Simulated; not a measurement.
**HF/3-21G run of AgF (SMILES [F][Ag])**

Aim: the vertical singlet–triplet gap of AgF at HF/3-21G, from 2 runs. 

Program for the calculation: unnamed code.

37 further runs of the same task are left out: 37 set aside as unsound or not needed.

### 1 The system as given

AgF has 2 atoms, charge 0, and is taken as a singlet. As SMILES, `[F][Ag]`. The coordinates come from a PBE0-D4/def2-TZVP relaxation.

Bond lengths: F1–Ag2 1.986 Å.

### 2 The energy at HF/3-21G

in.yaml

```yaml
crystal:
  periodic: [false, false, false]
  atoms:
    - {symbol: F, position_ang: [0.860000, -0.334300, 0.425600]}
    - {symbol: Ag, position_ang: [-0.830500, 0.274100, -0.421500]}
basis:
  gaussian: {orbitals: 3-21G-spherical.json}
hamiltonian: {xc: hf}
accuracy: high
output: {orbitals: {seedname: orbitals}}
```

The basis set 3-21G is read from a file made from the Basis Set Exchange's data (not shown).

Command:

```console
$ dft run in.yaml --threads 1 --pin off --max-ram 3480MiB --events-out events.jsonl --progress --plain --runs-dir runs
```

Output:

```text
Warning: RAYON_NUM_THREADS=1 ignored (pool sized by the plan → 1); use --threads N
Functional definition: HF
  name "HF"
  exchange = exact_x
  correlation = 0
868 factors; integrals over basis functions are off by at most 4.4e-9 eV
mean field evaluation 1: about -143466.2504 eV, gradient 3.9e1 eV
mean field evaluation 2: about -143466.3857 eV, gradient 4.0e1 eV
mean field evaluation 4: about -143468.8029 eV, gradient 1.8e0 eV
mean field evaluation 8: about -143468.8371 eV, gradient 1.6e-1 eV
mean field evaluation 16: about -143468.8373 eV, gradient 3.0e-7 eV
mean field -143468.83732153 eV, -5272.3825248954 hartree, gradient 9.7e-9 eV, S^2 0.000000; 0 other end points of the search recorded, 0 dependent functions left out
reference -143468.83732153 eV, -5272.3825248954 hartree; 28, 28 occupied and 17, 17 virtual orbitals, 868 factors
Total energy: -143468.83732153 eV, -5272.3825248954 hartree
```

It took 1.1 s on 1 thread of Arm Neoverse V1, shared host; peak memory 0.099 GiB.

### 3 The triplet at the same level

job.yaml

```yaml
crystal:
  periodic: [false, false, false]
  atoms:
    - symbol: F
      position_ang: [0.860000, -0.334300, 0.425600]
    - symbol: Ag
      position_ang: [-0.830500, 0.274100, -0.421500]
basis:
  gaussian: {orbitals: 3-21G-spherical.json}
magnetization: {spin_polarized: true, initial_magnetization: 2}
output: {orbitals: {seedname: orbitals}}
hamiltonian: {xc: hf}
accuracy: high
```

The basis set 3-21G is read from a file made from the Basis Set Exchange's data (not shown).

Command:

```console
$ dft run job.yaml --threads 1 --pin off --max-ram 3480MiB --events-out events.jsonl --progress --plain --runs-dir runs
```

Output:

```text
Warning: RAYON_NUM_THREADS=1 ignored (pool sized by the plan → 1); use --threads N
Functional definition: HF
  name "HF"
  exchange = exact_x
  correlation = 0
868 factors; integrals over basis functions are off by at most 4.4e-9 eV
mean field evaluation 1: about -143465.3156 eV, gradient 1.3e1 eV
mean field evaluation 2: about -143465.3842 eV, gradient 1.4e1 eV
mean field evaluation 4: about -143466.4137 eV, gradient 2.0e0 eV
mean field evaluation 8: about -143466.5874 eV, gradient 1.1e0 eV
mean field evaluation 16: about -143466.6683 eV, gradient 1.5e-8 eV
mean field evaluation 32: about -143461.6319 eV, gradient 2.1e1 eV
mean field evaluation 64: about -143466.2397 eV, gradient 4.2e0 eV
mean field evaluation 96: about -143466.6556 eV, gradient 6.2e-1 eV
mean field evaluation 128: about -143446.9644 eV, gradient 2.9e1 eV
mean field -143466.66830771 eV, -5272.3028151077 hartree, gradient 1.8e-8 eV, S^2 2.009414; 5 other end points of the search recorded, 0 dependent functions left out
reference -143466.66830771 eV, -5272.3028151077 hartree; 29, 27 occupied and 16, 18 virtual orbitals, 868 factors
Total energy: -143466.66830771 eV, -5272.3028151077 hartree
```

Wall time 4.2 s (1 thread of Arm Neoverse V1, shared host); peak memory 0.15 GiB.

### 4 Results

Level: HF/3-21G.

| quantity | value |
| --- | --- |
| singlet: total energy | -5272.38252 Eh |
| singlet: HOMO energy | -9.98 eV |
| singlet: LUMO energy | -0.18 eV |
| singlet: HOMO–LUMO gap | 9.80 eV |
| triplet: total energy | -5272.30282 Eh |
| triplet: HOMO energy (highest over α and β) | -5.49 eV |
| triplet: LUMO energy (lowest over α and β) | -0.45 eV |
| triplet: ⟨S²⟩ | 2.009 |
| vertical energy of the triplet above the singlet | 2.169 eV |

In words: At this shape the triplet lies 2.17 eV (50 kcal/mol) above the singlet. Relativity is left out (singlet) although the molecule holds a heavy atom. Relativity is left out (triplet) although the molecule holds a heavy atom.
